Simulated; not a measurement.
# CsGe2O4: a trial structure relaxed, part 3 of 3

Where does this trial cell of CsGe2O4 go when cell and atoms are let free?

DFT PBE, scalar-relativistic, plane waves, PAW. Earlier steps stand in the parts before.

**4. Final relaxation**

The end of the coarse run is made exact in the group found at a tolerance of 0.06 Å and reduced to its primitive cell.

Input file input.yaml:

```yaml
crystal:
  lattice:
    - [5.7493902366, 0.0, 0.0]
    - [0.0, 5.7493902366, 0.0]
    - [0.0, 0.0, 9.1303069405]
  atoms:
    - { symbol: Cs, position: [0.0, 0.5, 0.0] }
    - { symbol: Cs, position: [0.5, 0.0, 0.5] }
    - { symbol: Ge, position: [0.5, 0.0, 0.0] }
    - { symbol: Ge, position: [0.0, 0.5, 0.5] }
    - { symbol: Ge, position: [0.0, 0.0, 0.25] }
    - { symbol: Ge, position: [0.0, 0.0, 0.75] }
    - { symbol: O, position: [0.2670624877, 0.0, 0.1484092387] }
    - { symbol: O, position: [0.7329375123, 0.0, 0.1484092387] }
    - { symbol: O, position: [0.2670624877, 0.0, 0.8515907613] }
    - { symbol: O, position: [0.7329375123, 0.0, 0.8515907613] }
    - { symbol: O, position: [0.0, 0.2670624877, 0.3515907613] }
    - { symbol: O, position: [0.0, 0.7329375123, 0.3515907613] }
    - { symbol: O, position: [0.0, 0.2670624877, 0.6484092387] }
    - { symbol: O, position: [0.0, 0.7329375123, 0.6484092387] }
basis:
  ecutwfc: 420
kpoints:
  mp_grid: { grid: [8, 8, 4] }
hamiltonian:
  xc: pbe
scf:
  occupations: { method: gaussian, width: 0.1 }
output:
  forces: true
  stress: true
  eigenvalues: true
relax:
  adjacent_minimum: "off"
  f_tol: 0.01
  max_steps: 80
  cell: { stress_tol: 0.05 }
```

Run with:

```
$ dft run input.yaml --threads 1 --pin off --max-ram 2560MiB --backend cpu --events-out ev --progress --plain --runs-dir out
```

Standard output:

```text
Warning: RAYON_NUM_THREADS=1 ignored (pool sized by the plan → 1); use --threads N
Engine: dft, aarch64-unknown-linux-gnu
Pseudopotentials: kind: paw
Pseudopotential: Cs, paw, valence charge 9, recommended cutoff 420 eV (normal), Cs.paw
Pseudopotential: Ge, paw, valence charge 14, recommended cutoff 420 eV (normal), Ge.paw
Pseudopotential: O, paw, valence charge 6, recommended cutoff 420 eV (normal), O.paw
Functional definition: PBE
  parameter kappa = 0.804
  parameter beta = 0.06672455060314922
  exchange = pbe_x(kappa = kappa, mu = beta*pi^2/3)
  correlation = pbe_c(beta = beta)
Crystal: 14 atoms, lattice volume = 301.807 Å³
Basis set: ecut = 420 eV, 5923 PW (Γ), exchange–correlation on 80×80×128 points (8 copies of the dense FFT grid, shifted against one another)
Bands: 75, of which v1, the nominal top of the filled ones, is band 61 counted from 1 (60 counted from 0)
Symmetry: 16 space group operations
Space group: P42/mmc (ITA 131), of the structure as read, at distance tolerance 6.7e-5 Å
k-points: 45 of 256
Non-local potential: Cs, projectors of the file, l = 0: 3, l = 1: 2, l = 2: 2, l = 3: 2
Non-local potential: Ge, projectors of the file, l = 0: 2, l = 1: 2, l = 2: 3, l = 3: 1
Non-local potential: O, projectors of the file, l = 0: 2, l = 1: 2, l = 2: 1
PAW form: soft (Blöchl's): semilocal exchange-correlation on the pseudo side does not see the compensation charge
PAW one-centre angular grid: Cs, 194 points (default); XC on 64 Gauss nodes
PAW one-centre angular grid: Ge, 590 points (default); XC on 64 Gauss nodes
PAW one-centre angular grid: O, 110 points (default); XC on 64 Gauss nodes
Initial density: superposition of atomic densities (neutral atoms: chi_scale 0, normalization atom), corrected by the library's trained network
Initial wavefunctions: pseudopotential atomic-orbital guess
Functional: x = pbe(κ = 0.804, μ = 0.2195149727645171), c = pbe(β = 0.06672455060314922)
SCF iter   1: F=—  HF=-33059.308206 eV  |F-HF|=—  |Δ(HF+E_count)|=         —  Δρ=3.36e-3  dr2=5.04e-2  ethr=1.77e-3  ⟨swp⟩=6.8  Hψ=14053  notcnv=0  defer=99
preconditioner: auto → LDOS  [metal: Δε(μ)=0.013 eV  Ē_g=18.297 eV  σ=0.100 eV  W_gap=0.07  n_scr=66 (ndim 8)  ℏωp=23.6 eV  f_vac=0.223  D(μ)=2.17/eV (n_scr^D=6)  β→1.0]
SCF iter   2: F=—  HF=-33059.316583 eV  |F-HF|=—  |Δ(HF+E_count)|=   8.38e-3  Δρ=1.47e-3  dr2=6.69e-3  ethr=4.13e-5  ⟨swp⟩=2.2  Hψ=6932  notcnv=0  defer=355
SCF iter   3: F=—  HF=-33059.314003 eV  |F-HF|=—  |Δ(HF+E_count)|=   2.58e-3  Δρ=5.27e-4  dr2=7.53e-4  ethr=5.48e-6  ⟨swp⟩=2.0  Hψ=5787  notcnv=0  defer=355
SCF iter   4: F=—  HF=-33059.313435 eV  |F-HF|=—  |Δ(HF+E_count)|=   5.68e-4  Δρ=1.47e-4  dr2=9.43e-5  ethr=6.17e-7  ⟨swp⟩=2.0  Hψ=5746  notcnv=0  defer=355
SCF iter   5: F=—  HF=-33059.313648 eV  |F-HF|=—  |Δ(HF+E_count)|=   2.12e-4  Δρ=3.80e-5  dr2=4.57e-6  ethr=7.73e-8  ⟨swp⟩=2.1  Hψ=4730  notcnv=0  defer=348
SCF iter   6: F=—  HF=-33059.313651 eV  |F-HF|=—  |Δ(HF+E_count)|=   3.54e-6  Δρ=1.25e-5  dr2=4.99e-7  ethr=3.75e-9  ⟨swp⟩=2.0  Hψ=5797  notcnv=0  defer=348
SCF iter   7: F=-33059.313652 eV  HF=-33059.313652 eV  |F-HF|=3.36e-8  |Δ(HF+E_count)|=   4.45e-7  Δρ=4.86e-6  dr2=5.75e-8  ethr=8.20e-11  ⟨swp⟩=12.3  Hψ=16474  notcnv=0
SCF 1 converged in 7 iterations: F = -33059.313652 eV  dr2 = 5.75e-8
relax step   1: F+E_penalty+E_count = -33059.31365170 eV  Δ(F+E_penalty+E_count) = +0.000e0 eV  max|allowed force component| = 2.317e-2 eV/Å  Δτ_max = 0.0000 Å  P = -0.013 GPa  Ω = 301.807 Å³  (7 SCF iters, dr2 threshold 1.00e-7 eV, accepted)
Crystal: 14 atoms, lattice volume = 301.870 Å³
Initial density: handed on by an earlier stage of this run
Initial wavefunctions: those handed on with the density
iter 1 solved again at ethr=5.29e-8 eV; its pass at ethr=3.10e-3 eV (dr2=6.45e-5 eV) is discarded
SCF iter   1: F=—  HF=-33059.313801 eV  |F-HF|=—  |Δ(HF+E_count)|=         —  Δρ=2.50e-4  dr2=7.82e-5  ethr=5.29e-8  ⟨swp⟩=3.0  Hψ=13361  notcnv=0
preconditioner: auto → LDOS  [metal: Δε(μ)=0.017 eV  Ē_g=18.242 eV  σ=0.100 eV  W_gap=0.09  n_scr=66 (ndim 8)  ℏωp=23.6 eV  f_vac=0.222  D(μ)=2.22/eV (n_scr^D=6)  β→1.0]
SCF iter   2: F=—  HF=-33059.314008 eV  |F-HF|=—  |Δ(HF+E_count)|=   2.07e-4  Δρ=6.58e-5  dr2=1.31e-5  ethr=5.29e-8  ⟨swp⟩=2.0  Hψ=5222  notcnv=0
SCF iter   3: F=—  HF=-33059.314000 eV  |F-HF|=—  |Δ(HF+E_count)|=   7.32e-6  Δρ=2.95e-5  dr2=2.03e-6  ethr=1.07e-8  ⟨swp⟩=2.0  Hψ=5222  notcnv=0
SCF iter   4: F=-33059.314000 eV  HF=-33059.314000 eV  |F-HF|=1.20e-8  |Δ(HF+E_count)|=   5.67e-7  Δρ=3.03e-6  dr2=2.58e-8  ethr=2.75e-11  ⟨swp⟩=7.7  Hψ=17402  notcnv=0
SCF 2 converged in 4 iterations: F = -33059.314000 eV  dr2 = 2.58e-8
relax step   2: F+E_penalty+E_count = -33059.31399972 eV  Δ(F+E_penalty+E_count) = -3.480e-4 eV  max|allowed force component| = 2.056e-2 eV/Å  Δτ_max = 0.0012 Å  P = -0.002 GPa  Ω = 301.870 Å³  energy of the carried Pulay correction = -1.277e-4 eV  (4 SCF iters, dr2 threshold 3.35e-8 eV, accepted)
Crystal: 14 atoms, lattice volume = 301.858 Å³
Basis set: ecut = 420 eV, 5915 PW (Γ), exchange–correlation on 80×80×128 points (8 copies of the dense FFT grid, shifted against one another)
iter 1 solved again at ethr=1.57e-7 eV; its pass at ethr=3.10e-3 eV (dr2=1.92e-4 eV) is discarded
SCF iter   1: F=—  HF=-33059.314228 eV  |F-HF|=—  |Δ(HF+E_count)|=         —  Δρ=4.84e-4  dr2=2.08e-4  ethr=1.57e-7  ⟨swp⟩=2.8  Hψ=12688  notcnv=0
preconditioner: auto → LDOS  [metal: Δε(μ)=0.022 eV  Ē_g=18.240 eV  σ=0.100 eV  W_gap=0.12  n_scr=66 (ndim 8)  ℏωp=23.6 eV  f_vac=0.222  D(μ)=2.23/eV (n_scr^D=6)  β→1.0]
SCF iter   2: F=—  HF=-33059.314214 eV  |F-HF|=—  |Δ(HF+E_count)|=   1.37e-5  Δρ=7.12e-5  dr2=1.61e-5  ethr=1.57e-7  ⟨swp⟩=2.0  Hψ=5221  notcnv=0
SCF iter   3: F=—  HF=-33059.314406 eV  |F-HF|=—  |Δ(HF+E_count)|=   1.91e-4  Δρ=1.47e-5  dr2=7.83e-7  ethr=1.32e-8  ⟨swp⟩=2.0  Hψ=5222  notcnv=0
SCF iter   4: F=—  HF=-33059.314405 eV  |F-HF|=—  |Δ(HF+E_count)|=   2.63e-7  Δρ=4.47e-6  dr2=4.31e-8  ethr=6.42e-10  ⟨swp⟩=2.0  Hψ=5676  notcnv=0
SCF iter   5: F=-33059.314405 eV  HF=-33059.314405 eV  |F-HF|=3.64e-10  |Δ(HF+E_count)|=   9.23e-9  Δρ=1.07e-6  dr2=2.17e-9  ethr=2.16e-11  ⟨swp⟩=8.0  Hψ=14468  notcnv=0
SCF 3 converged in 5 iterations: F = -33059.314405 eV  dr2 = 2.17e-9
relax step   3: F+E_penalty+E_count = -33059.31440527 eV  Δ(F+E_penalty+E_count) = -4.056e-4 eV  max|allowed force component| = 7.409e-3 eV/Å  Δτ_max = 0.0035 Å  P = +0.012 GPa  Ω = 301.858 Å³  energy of the carried Pulay correction = -1.039e-4 eV  (5 SCF iters, dr2 threshold 2.64e-8 eV, accepted)
Initial wavefunctions: pseudopotential atomic-orbital guess (no wavefunctions were taken with the density)
iter 1 solved again at ethr=1.23e-7 eV; its pass at ethr=3.10e-3 eV (dr2=1.50e-4 eV) is discarded
SCF iter   1: F=—  HF=-33059.313346 eV  |F-HF|=—  |Δ(HF+E_count)|=         —  Δρ=7.47e-5  dr2=5.02e-7  ethr=1.23e-7  ⟨swp⟩=3.2  Hψ=23414  notcnv=0
preconditioner: auto → LDOS  [metal: Δε(μ)=0.022 eV  Ē_g=18.239 eV  σ=0.100 eV  W_gap=0.12  n_scr=66 (ndim 8)  ℏωp=23.6 eV  f_vac=0.222  D(μ)=2.24/eV (n_scr^D=6)  β→1.0]
SCF iter   2: F=—  HF=-33059.314439 eV  |F-HF|=—  |Δ(HF+E_count)|=   1.09e-3  Δρ=3.21e-6  dr2=7.14e-8  ethr=4.11e-10  ⟨swp⟩=3.0  Hψ=7176  notcnv=0
SCF iter   3: F=—  HF=-33059.314439 eV  |F-HF|=—  |Δ(HF+E_count)|=   2.26e-8  Δρ=1.88e-6  dr2=7.32e-9  ethr=5.85e-11  ⟨swp⟩=2.0  Hψ=6145  notcnv=0
SCF iter   4: F=—  HF=-33059.314439 eV  |F-HF|=—  |Δ(HF+E_count)|=   4.94e-8  Δρ=7.71e-7  dr2=1.62e-9  ethr=6.00e-12  ⟨swp⟩=2.0  Hψ=6141  notcnv=0
SCF iter   5: F=—  HF=-33059.314439 eV  |F-HF|=—  |Δ(HF+E_count)|=   3.57e-9  Δρ=3.83e-7  dr2=5.17e-10  ethr=1.33e-12  ⟨swp⟩=2.0  Hψ=6081  notcnv=0
SCF iter   6: F=-33059.314439 eV  HF=-33059.314439 eV  |F-HF|=7.28e-12  |Δ(HF+E_count)|=  3.35e-10  Δρ=7.60e-8  dr2=3.00e-11  ethr=1.00e-12  ⟨swp⟩=5.3  Hψ=13444  notcnv=0
SCF 4 converged in 6 iterations: F = -33059.314439 eV  dr2 = 3.00e-11
relax step   4: F+E_penalty+E_count = -33059.31443859 eV  Δ(F+E_penalty+E_count) = -3.332e-5 eV  max|allowed force component| = 7.528e-3 eV/Å  Δτ_max = 0.0000 Å  P = +0.013 GPa  Ω = 301.858 Å³  stress off target by 1.66e-2 GPa  SCF on the basis re-selected at this cell (its energy is not comparable with the rows above)  (6 SCF iters)
basis re-selected at this cell: Δ(F+E_penalty+E_count) = -3.332e-5 eV, ΔP = +0.001 GPa vs the last step (what re-selecting the basis moved, of the pressure what is left beyond the Pulay correction that the steps carried, after the strain that the cell walked since its last selection, with what the two solves' SCF thresholds leave and, on support functions, any second-order correction that the steps lacked; it is no measure of the basis error at this ecutwfc). This SCF's stress stands 1.66e-2 GPa from its target on what of the cell is left free (relax.cell.stress_tol is 5.00e-2 GPa) and its largest allowed force component is 7.53e-3 eV/Å (relax.f_tol is 1.00e-2 eV/Å): within both
SCF converged after 6 iterations
Free energy (F): -33059.314439 eV
Harris-Foulkes:  -33059.314439 eV  (|F-HF|=7.28e-12)
Internal energy: -33059.303270 eV  (E = F + TS)
E sigma→0 (E₀):  -33059.308854 eV
Entropy (-TS):   -0.011169 eV (-0.798 meV/atom)
Fermi energy:    5.152664 eV
--- Per-component energies (eV) ---
  E_band       = -1116.539463
  E_kinetic    = 2123.628213
  E_local      = -18608.602738  (includes V_loc(G=0)·N_el)
  E_nonlocal   = 2132.328207
  E_hartree    = 8044.077287
  E_xc         = -1235.411980
  E_vxc        = -1257.251768  (∫ρ·V_xc dr)
  E_paw        = -19488.027374  (= ΣΔE_a)
  E_vpaw       = -1594.815798  (= ΣTr[D̂ρ^β])
  E_aug_tail   = 0.020462  (compensation charges beyond the density's cutoff)
  E_ewald      = -6027.315345
  E_smearing   = -0.011169  (= −TS)
  E_closure    = 0.000000  (closes the sum)
  Σ components = -33059.314439   (vs F -33059.314439, Δ=0.00e0)
--- Forces (eV/Å), atoms counted from 1 ---
  atom   1  Cs    -0.00000000    -0.00000000     0.00000000
  atom   2  Cs    -0.00000000     0.00000000     0.00000000
  atom   3  Ge    -0.00000000     0.00000000    -0.00000000
  atom   4  Ge     0.00000000     0.00000000     0.00000000
  atom   5  Ge    -0.00000000    -0.00000000    -0.00000000
  atom   6  Ge     0.00000000     0.00000000     0.00000000
  atom   7  O      0.00752801    -0.00000000     0.00390037
  atom   8  O     -0.00752801     0.00000000     0.00390037
  atom   9  O      0.00752801    -0.00000000    -0.00390037
  atom  10  O     -0.00752801     0.00000000    -0.00390037
  atom  11  O      0.00000000     0.00752801    -0.00390037
  atom  12  O     -0.00000000    -0.00752801    -0.00390037
  atom  13  O      0.00000000     0.00752801     0.00390037
  atom  14  O     -0.00000000    -0.00752801     0.00390037
  max |Σ_I F_I| component: 2.26e-17 eV/Å
--- Stress (GPa, compression-positive) ---
        0.016617      -0.000000       0.000000
       -0.000000       0.016617      -0.000000
        0.000000      -0.000000       0.006414
  P = ⅓ Tr σ = 0.0132 GPa (0.132 kbar)
--- Band table (eV; the first three rows and the last of 45) ---
  k-point 0: bands = ["-20.5036", "-20.4891", "-20.4569", "-20.4569", "-20.3619", "-20.3619", "-20.3498", "-20.3496", "-20.3440", "-20.3296", "-20.2944", "-20.2944", "-20.2554", "-20.2554", "-20.2086", "-20.2079", "-20.1197", "-20.1197", "-20.0938", "-20.0937", "-16.7790", "-16.7552", "-14.9351", "-14.5585", "-13.8929", "-13.4781", "-13.4781", "-13.2662", "-12.8716", "-12.8716", "-6.4620", "-4.6669", "-4.0934", "-3.7437", "-3.7437", "-3.6522", "-3.6522", "-3.5901", "-3.4598", "-1.7329", "-1.7329", "-1.5649", "-0.2586", "-0.2586", "0.1182", "0.5615", "0.9660", "0.9660", "1.4350", "1.8181", "1.9558", "1.9558", "2.1741", "2.2099", "2.2899", "2.4446", "2.4446", "2.7419", "2.8950", "3.1815", "3.1815", "5.8338", "6.9272", "6.9272", "7.2085", "7.6133", "8.9997", "9.2129", "9.5949", "10.3299", "10.4860", "10.4860", "10.5488", "10.5823", "10.5823"]
  k-point 1: bands = ["-20.5016", "-20.4914", "-20.4569", "-20.4569", "-20.3619", "-20.3619", "-20.3498", "-20.3496", "-20.3417", "-20.3316", "-20.2943", "-20.2943", "-20.2555", "-20.2555", "-20.2085", "-20.2080", "-20.1197", "-20.1197", "-20.0938", "-20.0937", "-16.7754", "-16.7585", "-14.8988", "-14.6475", "-13.7692", "-13.4779", "-13.4779", "-13.3411", "-12.8720", "-12.8720", "-6.3092", "-5.2379", "-3.7298", "-3.7298", "-3.6532", "-3.6532", "-3.5791", "-3.5642", "-3.3593", "-1.8570", "-1.7803", "-1.7803", "-0.2496", "-0.2496", "0.2147", "0.5490", "1.0836", "1.0836", "1.4731", "1.7279", "1.8710", "1.8710", "2.0033", "2.1228", "2.3901", "2.4419", "2.4419", "2.6935", "3.1656", "3.1656", "3.3753", "5.2405", "6.9676", "6.9676", "7.6738", "7.7067", "8.8223", "9.2162", "9.5781", "10.1023", "10.1946", "10.1946", "10.5232", "10.5232", "10.6772"]
  k-point 2: bands = ["-20.4967", "-20.4967", "-20.4569", "-20.4569", "-20.3619", "-20.3619", "-20.3497", "-20.3497", "-20.3365", "-20.3365", "-20.2942", "-20.2942", "-20.2555", "-20.2555", "-20.2083", "-20.2083", "-20.1197", "-20.1197", "-20.0937", "-20.0937", "-16.7668", "-16.7668", "-14.7943", "-14.7943", "-13.5359", "-13.5359", "-13.4776", "-13.4776", "-12.8724", "-12.8724", "-5.8772", "-5.8772", "-3.7151", "-3.7151", "-3.6547", "-3.6547", "-3.5492", "-3.5492", "-2.5594", "-2.5594", "-1.8262", "-1.8262", "-0.2417", "-0.2417", "0.4215", "0.4215", "1.2375", "1.2375", "1.5807", "1.5807", "1.7495", "1.7495", "1.9735", "1.9735", "2.4387", "2.4387", "2.5617", "2.5617", "3.1514", "3.1514", "4.2721", "4.2721", "7.0095", "7.0095", "7.9040", "7.9040", "8.9699", "8.9699", "9.6619", "9.6619", "9.9816", "9.9816", "10.5134", "10.5134", "11.0114"]
  k-point 44: bands = ["-20.4981", "-20.4981", "-20.4541", "-20.4541", "-20.3619", "-20.3619", "-20.3498", "-20.3498", "-20.3127", "-20.3127", "-20.2928", "-20.2928", "-20.2855", "-20.2855", "-20.2068", "-20.2068", "-20.1196", "-20.1196", "-20.0938", "-20.0938", "-16.7533", "-16.7533", "-14.4118", "-14.4118", "-14.0396", "-14.0396", "-13.4735", "-13.4735", "-12.9282", "-12.9282", "-4.5350", "-4.5350", "-3.9521", "-3.9521", "-3.7480", "-3.7480", "-3.5750", "-3.5750", "-3.4865", "-3.4865", "-1.8658", "-1.8658", "-0.1268", "-0.1268", "0.7728", "0.7728", "1.1491", "1.1491", "1.3747", "1.3747", "1.3976", "1.3976", "1.9699", "1.9699", "2.0093", "2.0093", "2.5270", "2.5270", "2.6593", "2.6593", "5.4862", "5.4862", "6.8022", "6.8022", "8.4272", "8.4272", "9.7055", "9.7055", "10.3547", "10.3547", "10.5087", "10.5087", "10.7327", "10.7327", "10.7646"]
--- Relaxed structure (3 steps of the walk, 3 accepted, 1 SCFs on fresh bases) ---
  F+E_penalty+E_count = -33059.31443859 eV   max|allowed force component| = 7.528e-3 eV/Å   (the final SCF, on the basis selected at the relaxed cell)
  cell:  # Å, volume = 301.8583 Å³
    - [5.759519636769994, -8.76970326123099e-34, 2.74440125586758e-33]
    - [-7.944319424879838e-34, 5.759519636769994, -4.849130038563018e-34]
    - [4.358240579053598e-33, -7.700650647199966e-34, 9.099774418955013]
  atoms:
    - { symbol: Cs, position: [-7.581910254993335e-35, 0.5, -3.392788997130963e-21] }
    - { symbol: Cs, position: [0.5, 2.512348960234478e-35, 0.49999999999999994] }
    - { symbol: Ge, position: [0.5, 2.512348960234478e-35, -3.3927889971310235e-21] }
    - { symbol: Ge, position: [-8.82313027701395e-36, 0.5, 0.49999999999999994] }
    - { symbol: Ge, position: [-6.348167462021046e-34, -1.6748993068229854e-35, 0.24999999999999997] }
    - { symbol: Ge, position: [2.886210412650316e-35, -1.6748993068229833e-35, 0.75] }
    - { symbol: O, position: [0.2672003766498891, -5.024697920468956e-35, 0.1488985129727213] }
    - { symbol: O, position: [0.732799623350111, -1.8423892375052837e-34, 0.1488985129727213] }
    - { symbol: O, position: [0.2672003766498891, -5.024697920468954e-35, 0.8511014870272786] }
    - { symbol: O, position: [0.732799623350111, -5.443422747174703e-35, 0.8511014870272786] }
    - { symbol: O, position: [1.377305590699972e-34, 0.2672003766498891, 0.3511014870272786] }
    - { symbol: O, position: [-3.228667503063236e-34, 0.732799623350111, 0.3511014870272786] }
    - { symbol: O, position: [7.4906880606038705e-34, 0.2672003766498891, 0.6488985129727212] }
    - { symbol: O, position: [2.3613089334584763e-34, 0.732799623350111, 0.6488985129727212] }
```

Run time: 5.6 min. Hardware: 1 thread of Arm Neoverse V1, shared host; peak memory 0.98 GiB.

Step by step:

| step | E - E(step 1) (eV/cell) | largest force component (eV/Å) | pressure (GPa) | volume (Å³) |
| --- | --- | --- | --- | --- |
| 1 | 0.0000 | 0.0232 | -0.01 | 301.81 |
| 2 | -0.0003 | 0.0206 | 0.00 | 301.87 |
| 3 | -0.0008 | 0.0074 | 0.01 | 301.86 |
| 4 | -0.0008 | 0.0075 | 0.01 | 301.86 |

Step 1 is the start. Step 4 repeats the geometry before it on a plane-wave basis chosen anew for that cell, so its energy need not be comparable with the rows above.

|  | before | after | change |
| --- | --- | --- | --- |
| a (Å) | 5.749 | 5.760 | +0.2 % |
| b (Å) | 5.749 | 5.760 | +0.2 % |
| c (Å) | 9.130 | 9.100 | -0.3 % |
| volume (Å³/atom) | 21.56 | 21.56 | 0.0 % |
| shortest distance (Å) | 1.794 | 1.793 | 0.0 % |
| space group (0.01 Å) | P4_2/mmc | P4_2/mmc | same |

The run keeps the 16 symmetry operations of the start, so it could not have lowered the symmetry.

**5. Variant: mp_grid.grid [4, 4, 2]**

Input file input.yaml:

```yaml
crystal:
  lattice:
    - [5.7595196368, 0.0, 0.0]
    - [0.0, 5.7595196368, 0.0]
    - [0.0, 0.0, 9.099774419]
  atoms:
    - { symbol: Cs, position: [0.0, 0.5, 0.0] }
    - { symbol: Cs, position: [0.5, 0.0, 0.5] }
    - { symbol: Ge, position: [0.5, 0.0, 0.0] }
    - { symbol: Ge, position: [0.0, 0.5, 0.5] }
    - { symbol: Ge, position: [0.0, 0.0, 0.25] }
    - { symbol: Ge, position: [0.0, 0.0, 0.75] }
    - { symbol: O, position: [0.2672003766, 0.0, 0.148898513] }
    - { symbol: O, position: [0.7327996234, 0.0, 0.148898513] }
    - { symbol: O, position: [0.2672003766, 0.0, 0.851101487] }
    - { symbol: O, position: [0.7327996234, 0.0, 0.851101487] }
    - { symbol: O, position: [0.0, 0.2672003766, 0.351101487] }
    - { symbol: O, position: [0.0, 0.7327996234, 0.351101487] }
    - { symbol: O, position: [0.0, 0.2672003766, 0.648898513] }
    - { symbol: O, position: [0.0, 0.7327996234, 0.648898513] }
basis:
  ecutwfc: 420
kpoints:
  mp_grid: { grid: [4, 4, 2] }
hamiltonian:
  xc: pbe
scf:
  occupations: { method: gaussian, width: 0.1 }
output:
  forces: true
  eigenvalues: true
  stress: true
```

Run with:

```
$ dft run input.yaml --threads 1 --pin off --max-ram 2560MiB --backend cpu --events-out ev --progress --plain --runs-dir out
```

Standard output (excerpt; [...] marks lines left out):

```text
Warning: RAYON_NUM_THREADS=1 ignored (pool sized by the plan → 1); use --threads N
[...]
[... 5 set-up lines as earlier in the session ...]
[...]
Crystal: 14 atoms, lattice volume = 301.858 Å³
[...]
  atom   5  Ge    -0.00000000     0.00000000     0.00000000
  atom   6  Ge     0.00000000     0.00000000     0.00000000
  atom   7  O      0.03148364     0.00000000    -0.01913179
  atom   8  O     -0.03148364     0.00000000    -0.01913179
[...]
--- Stress (GPa, compression-positive) ---
       -0.003077      -0.000000      -0.000000
       -0.000000      -0.003077      -0.000000
       -0.000000      -0.000000      -0.023171
  P = ⅓ Tr σ = -0.0098 GPa (-0.098 kbar)
--- Band table (eV; the first three rows and the last of 12) ---
[...]
```

It took 23 s on 1 thread of Arm Neoverse V1, shared host; peak memory 0.61 GiB.

```csv
run,ending,energy change,pressure (GPa),gap (eV),force (eV/Å),cycles,time
step 4,converged,0,0.0,0.00,0.01,-,5.6 min
variant,converged,+1.8 meV/atom,0.0,0.00,0.04,8,23 s
```

Changing the k-point mesh moves the energy by +1.8 meV/atom, and the largest force goes from 0.01 to 0.04 eV/Å. The energy is not variational in the mesh, so the sign tells nothing.

**6. Summary of results**

The summary covers parts 1 to 3. Changes of volume or cell count from the first structure of part 1.

| quantity | value |
| --- | --- |
| symmetry at the end (tolerance 0.05 Å) | space group P4_2/mmc (No. 131) |
| conventional cell | a = 5.760 Å, b = 5.760 Å, c = 9.100 Å, α = 90.00°, β = 90.00°, γ = 90.00° |
| volume | 21.56 Å³/atom |
| energy over the elements (uncorrected; H, N, O, F and Cl as molecules) | -1.29 eV/atom |
| gap on the mesh | none (metal) |

**Reading.** The space group P4_2/mmc (No. 131) is kept, and the volume per atom grows by 28.9 % from the first guess. It lies below the elements, which doesn't yet make it stable: competing phases were not computed in this session. No finished test with a distortion of lower symmetry is shown, so the end may be a saddle point.
